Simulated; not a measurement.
# ZnSnN2 (II-IV-V2 ordering on zincblende lattice): Wannier inputs, tried as typed

Which of these Wannier inputs for ZnSnN2 (II-IV-V2 ordering on zincblende lattice) end well? Each is run as it stands.

Program: an electronic-structure code. Level of theory: plane waves, PAW; the settings change from run to run, as each input shows. These are calculated values, not measurements.

1 further run of the same task is left out (it didn't finish). Runs told in other sessions of the task aren't counted.

## 1. The structure to begin with

Symmetry: R3m, No. 160, trigonal system. Conventional cell: a = 3.388 Å, b = 3.388 Å, c = 16.408 Å, α = 90.00°, β = 90.00°, γ = 120.00°. Around Zn (site symmetry 3m) lie 4 N at 2.03 to 2.11 Å. Sn (site symmetry 3m) has 4 N at 2.01 to 2.11 Å in its first shell of neighbours. N (site symmetry 3m) is surrounded by 1 Sn at 2.01 Å and 3 Zn at 2.03 Å. N (site symmetry 3m) is surrounded by 1 Zn at 2.11 Å and 3 Sn at 2.11 Å.

As a file:

```
Zn Sn N
1.0
     1.69389    0.97797    5.46918
    -1.69389    0.97797    5.46918
     0.00000   -1.95594    5.46918
Zn Sn N
1 1 2
Direct
  0.00548 0.00548 0.00548
  0.49509 0.49509 0.49509
  0.37230 0.37230 0.37230
  0.87713 0.87713 0.87713
```

The cell was relaxed beforehand with r2SCAN; those runs aren't shown. No run includes spin-orbit coupling, which matters for Sn.

## 2. Try 1

Contents of input.yaml:

```yaml
crystal:
  lattice:
    - [1.6938911205, 0.9779684944, 5.4691800159]
    - [-1.6938911205, 0.9779684944, 5.4691800159]
    - [0.0, -1.9559369888, 5.4691800159]
  atoms:
    - { symbol: Zn, position: [1.0054824422, 0.0054824422, 0.0054824422] }
    - { symbol: Sn, position: [0.4950926467, 0.4950926467, 0.4950926467] }
    - { symbol: "N", position: [0.3722977454, 0.3722977454, 0.3722977454] }
    - { symbol: "N", position: [0.8771271658, 0.8771271658, 0.8771271658] }
kpoints:
  mp_grid: { grid: [8, 8, 8] }
  band_path:
    path:
      - [[0.0, 0.0, 0.0], [-0.5, -0.5, -0.5], [-0.5, -0.1879830750817, -0.8120169249183]]
      - [[-0.1879830750817, 0.1879830750817, -0.5], [2.893665186732e-17, -4.174234105409e-17, -0.5], [0.0, 0.0, 0.0], [8.984618178877e-17, 0.3439915375409, -0.3439915375409]]
      - [[-0.3439915375409, -3.516516515481e-17, -0.6560084624591], [-0.5, -8.348468210818e-17, -0.5], [0.0, 0.0, 0.0]]
    npoints: 10
hamiltonian:
  xc: pbe
scf:
  occupations: { method: fermi_dirac, width: 0.02 }
  n_extra_bands: 6
output:
  forces: false
  stress: false
  eigenvalues: true
  wannier:
    kmesh: [6, 6, 6]
    projections: [{ species: Si, l: p }]
    minimise: true
    write_hr: true
    conv_tol: 1.0e-08
    max_iter: 1000
    disentanglement: { window: [0.46, 19.46], frozen_window: [4.46, 11.46] }
```

The run is started by

```console
> dft run input.yaml --threads 4 --pin off --max-ram 3686MiB --backend cpu --events-out ev --progress --plain --runs-dir out
```

The program printed:

```text
Error: inconsistent input (output.wannier.projections[].species, crystal.atoms): output.wannier: Si is not a species of this cell
```

Run time: 0.05 s. Hardware: 4 threads of Intel Xeon 6975P-C (Granite Rapids), shared host; peak memory 0.1 GiB.

Diagnosis: The program refused the input. The projections name an element that isn't in the cell. To mend it, name an element of the cell.

## 3. Try 2

Changes to input.yaml since step 2:

```diff
@@ -29,3 +29,3 @@
     kmesh: [6, 6, 6]
-    projections: [{ species: Si, l: p }]
+    projections: [{ species: Zn, l: d, shell: 3 }]
     minimise: true
@@ -34,2 +34,6 @@
     max_iter: 1000
-    disentanglement: { window: [0.46, 19.46], frozen_window: [4.46, 11.46] }
+    disentanglement: { window: [-10.06, 29.65], frozen_window: [5.55, 10.84] }
+  write_density: true
+  write_potential: true
+  elf: true
+  volumetric_format: npy
```

The run is started by

```console
> dft run input.yaml --threads 4 --pin off --max-ram 3686MiB --backend cpu --events-out ev --progress --plain --runs-dir out
```

The program printed:

```text
Warning: RAYON_NUM_THREADS=4 ignored (pool sized by the plan → 4); use --threads N
basis.fft_grid_basis auto: the FFT boxes are laid along the combinations [[1, -1, 0], [0, 1, 0], [0, -1, 1]] of the cell's own vectors, 3.388, 5.808 and 3.388 Å long. The dense box has 24×40×24 points. Along the cell's own vectors, as sized, it would have 40×40×40, 2.78 times as many. Of the 6 symmetry operations that the crystal satisfies within crystal.symmetry.tolerance (time reversal apart; of a slab, those that keep its plane) the dense box along the cell's own vectors carries 6, and the one as laid loses 4 of those. basis.fft_grid_basis: typed keeps the cell's own vectors: state it where this run's energies or levels are differenced outside the engine with another run's, or held beside a run that keeps those vectors. Those combinations have planes normal to reciprocal vector 3, as the cell's own vectors have. Each planar average written beside output.write_density, output.write_potential has a row for each plane of the box: 24. The volumetric files lie along those combinations, not along the cell's own vectors: a cube or XSF file states them, and fields.json those of NumPy files.
scf.n_extra_bands = 6 over 18 filled bands (N_el = 36.0): the run solves 24 bands
Engine: dft, x86_64-unknown-linux-gnu
Pseudopotentials: kind: paw
Pseudopotential: Zn, paw, valence charge 12, recommended cutoff 420 eV (normal), Zn.paw
Pseudopotential: Sn, paw, valence charge 14, recommended cutoff 420 eV (normal), Sn.paw
Pseudopotential: N, paw, valence charge 5, recommended cutoff 420 eV (normal), N.paw
Functional definition: PBE
  parameter kappa = 0.804
  parameter beta = 0.06672455060314922
  exchange = pbe_x(kappa = kappa, mu = beta*pi^2/3)
  correlation = pbe_c(beta = beta)
Crystal: 4 atoms, lattice volume = 54.361 Å³
Basis set: ecut = 420 eV, 1075 PW (Γ), FFT grids on a1−a2, a2, −a2+a3
Bands: 24, of which v1, the nominal top of the filled ones, is band 18 counted from 1 (17 counted from 0)
Symmetry: 6 space group operations
Space group: R3m (ITA 160), of the structure as read, at distance tolerance 3.8e-5 Å
k-points: 65 of 512 (time reversal used)
Non-local potential: Zn, projectors of the file, l = 0: 2, l = 1: 2, l = 2: 3, l = 3: 1
Non-local potential: Sn, projectors of the file, l = 0: 2, l = 1: 2, l = 2: 2, l = 3: 2
Non-local potential: N, projectors of the file, l = 0: 2, l = 1: 2, l = 2: 1
PAW form: soft (Blöchl's): semilocal exchange-correlation on the pseudo side does not see the compensation charge
PAW one-centre angular grid: Zn, 590 points (default); XC on 64 Gauss nodes
PAW one-centre angular grid: Sn, 590 points (default); XC on 64 Gauss nodes
PAW one-centre angular grid: N, 110 points (default); XC on 64 Gauss nodes
Initial density: superposition of atomic densities (neutral atoms: chi_scale 0, normalization atom), corrected by the library's trained network
Initial wavefunctions: pseudopotential atomic-orbital guess
Functional: x = pbe(κ = 0.804, μ = 0.2195149727645171), c = pbe(β = 0.06672455060314922)
SCF iter   1: F=—  HF=-10110.554279 eV  |F-HF|=—  |Δ(HF+E_count)|=         —  Δρ=2.88e-3  dr2=5.26e-3  ethr=1.77e-3  ⟨swp⟩=6.0  Hψ=7879  notcnv=0
preconditioner: auto → Kerker (q_TF=auto, 2.547 Å⁻¹)  [metal: Δε(μ)=0.019 eV  Ē_g=16.253 eV  σ=0.020 eV  W_gap=0.23  n_scr=16 (ndim 8)  ℏωp=30.2 eV  f_vac=0.006  D(μ)=0.33/eV (n_scr^D=0)]
SCF iter   2: F=—  HF=-10110.553399 eV  |F-HF|=—  |Δ(HF+E_count)|=   8.80e-4  Δρ=1.61e-3  dr2=2.25e-3  ethr=1.46e-5  ⟨swp⟩=2.0  Hψ=3489  notcnv=0  defer=65
SCF iter   3: F=—  HF=-10110.553080 eV  |F-HF|=—  |Δ(HF+E_count)|=   3.19e-4  Δρ=8.01e-4  dr2=8.07e-4  ethr=6.26e-6  ⟨swp⟩=2.9  Hψ=2851  notcnv=0  defer=65
SCF iter   4: F=—  HF=-10110.552885 eV  |F-HF|=—  |Δ(HF+E_count)|=   1.95e-4  Δρ=4.14e-4  dr2=1.67e-4  ethr=2.24e-6  ⟨swp⟩=2.0  Hψ=2044  notcnv=0  defer=65
SCF iter   5: F=—  HF=-10110.552855 eV  |F-HF|=—  |Δ(HF+E_count)|=   2.96e-5  Δρ=2.05e-4  dr2=6.92e-5  ethr=4.64e-7  ⟨swp⟩=2.0  Hψ=2385  notcnv=0  defer=65
SCF iter   6: F=—  HF=-10110.552828 eV  |F-HF|=—  |Δ(HF+E_count)|=   2.78e-5  Δρ=1.12e-4  dr2=1.12e-5  ethr=1.92e-7  ⟨swp⟩=2.0  Hψ=2103  notcnv=0  defer=65
SCF iter   7: F=—  HF=-10110.552825 eV  |F-HF|=—  |Δ(HF+E_count)|=   2.45e-6  Δρ=3.64e-5  dr2=1.23e-6  ethr=3.10e-8  ⟨swp⟩=2.0  Hψ=2560  notcnv=0  defer=65
SCF iter   8: F=—  HF=-10110.552825 eV  |F-HF|=—  |Δ(HF+E_count)|=   2.75e-8  Δρ=1.22e-5  dr2=1.44e-7  ethr=3.42e-9  ⟨swp⟩=2.4  Hψ=2578  notcnv=0  defer=65
SCF iter   9: F=-10110.552825 eV  HF=-10110.552825 eV  |F-HF|=5.75e-10  |Δ(HF+E_count)|=   1.65e-8  Δρ=4.81e-6  dr2=1.86e-8  ethr=2.78e-10  ⟨swp⟩=6.0  Hψ=4480  notcnv=0
SCF 1 converged in 9 iterations: F = -10110.552825 eV  dr2 = 1.86e-8
NSCF: frozen V_eff on 73 k-points
NSCF: frozen V_eff on 34 k-points
the Wannier pass solved 34 of the 216 points of its mesh, and has the states at the others by symmetry: states obtained by the crystal's operations at points that were solved too leave a residual of 1.67e-13 eV (read by the count's bands and the next), within 5.56e-6 eV
NSCF: frozen V_eff on 34 k-points
the Wannier pass solved 34 of the 216 points of its mesh, and has the states at the others by symmetry: states obtained by the crystal's operations at points that were solved too leave a residual of 2.34e-13 eV (read by the count's bands and the next), within 5.56e-6 eV
NSCF: frozen V_eff on 34 k-points
the Wannier pass solved 34 of the 216 points of its mesh, and has the states at the others by symmetry: states obtained by the crystal's operations at points that were solved too leave a residual of 2.98e-13 eV (read by the count's bands and the next), within 5.56e-6 eV
NSCF: frozen V_eff on 34 k-points
the Wannier pass solved 34 of the 216 points of its mesh, and has the states at the others by symmetry: states obtained by the crystal's operations at points that were solved too leave a residual of 4.94e-13 eV (read by the count's bands and the next), within 5.56e-6 eV
SCF converged after 9 iterations
Free energy (F): -10110.552825 eV
Harris-Foulkes:  -10110.552825 eV  (|F-HF|=5.75e-10)
Internal energy: -10110.552416 eV  (E = F + TS)
E sigma→0 (E₀):  -10110.552620 eV
Entropy (-TS):   -0.000409 eV (-0.102 meV/atom)
Fermi energy:    10.451240 eV
--- Per-component energies (eV) ---
  E_band       = -5.133461
  E_kinetic    = 577.784555
  E_local      = -2842.916151  (includes V_loc(G=0)·N_el)
  E_nonlocal   = 676.455188
  E_hartree    = 1341.372234
  E_xc         = -637.862237
  E_vxc        = -298.707370  (∫ρ·V_xc dr)
  E_paw        = -6225.225378  (= ΣΔE_a)
  E_vpaw       = -800.491666  (= ΣTr[D̂ρ^β])
  E_aug_tail   = -0.000195  (compensation charges beyond the density's cutoff)
  E_ewald      = -3000.160432
  E_smearing   = -0.000409  (= −TS)
  E_closure    = -0.000000  (closes the sum)
  Σ components = -10110.552825   (vs F -10110.552825, Δ=0.00e0)
--- Band table (eV; the first three rows and the last of 65) ---
  k-point 0: bands = ["-11.6727", "-11.5999", "-11.5999", "-11.3625", "-11.3625", "-6.3197", "-3.5243", "2.9702", "4.2640", "4.2640", "4.5475", "4.9150", "4.9150", "7.7093", "7.7093", "9.2761", "9.6837", "10.4596", "10.4596", "13.3731", "16.9876", "17.3953", "17.3953", "19.7732"]
  k-point 1: bands = ["-11.6792", "-11.5953", "-11.5754", "-11.3779", "-11.3650", "-6.1179", "-3.4520", "3.1218", "4.2419", "4.3137", "4.5733", "4.8742", "4.9082", "6.6827", "7.5187", "9.1027", "9.5024", "10.2333", "10.8098", "14.1498", "16.0620", "17.4431", "17.6390", "19.5388"]
  k-point 2: bands = ["-11.7224", "-11.5603", "-11.5173", "-11.4112", "-11.3694", "-5.5535", "-3.2927", "3.3300", "4.2263", "4.4221", "4.4953", "4.7033", "4.9107", "5.6512", "7.1006", "7.8841", "8.8973", "9.7087", "11.9658", "14.5010", "15.9723", "17.1972", "18.1180", "18.8242"]
  k-point 64: bands = ["-11.6713", "-11.5999", "-11.5999", "-11.3623", "-11.3623", "-6.1219", "-3.9771", "3.1494", "4.2474", "4.2474", "4.9123", "4.9123", "6.3017", "6.5717", "7.7865", "7.7865", "10.3341", "10.3341", "11.0062", "13.3166", "17.2071", "17.6433", "17.6433", "18.1081"]
WARN: one of the run's output files is refused, and neither it nor the files that depend on it are written in full: <dir> frozen window holds 6 > num_wann = 5 bands at ik = 0 (ik counts from 0, the k-points of the .win, .mmn and .eig files from 1)
Error: frozen window holds 6 > num_wann = 5 bands at ik = 0 (ik counts from 0, the k-points of the .win, .mmn and .eig files from 1)
```

Wall time 5.7 s (4 threads of Intel Xeon 6975P-C (Granite Rapids), shared host); peak memory 0.62 GiB.

**Diagnosis.** The run stopped with an error. The frozen window holds more states than there are functions. Fix: project on all shells that make up the frozen bands, or narrow the frozen window.

## 4. How the runs ended

| try | settings | ended | fault | time |
| --- | --- | --- | --- | --- |
| 1 | PBE, 0 functions, 6×6×6, window 0.46 to 19.46 eV, frozen 4.46 to 11.46 eV | refused | the projections name an element that isn't in the cell | 0.05 s |
| 2 | PBE, 5 functions, 6×6×6, window -10.06 to 29.65 eV, frozen 5.55 to 10.84 eV | stopped by an error | the frozen window holds more states than there are functions | 5.7 s |

In words: 1 refused, 1 stopped by an error. No run passed without a fault or warning, so no result is quoted.
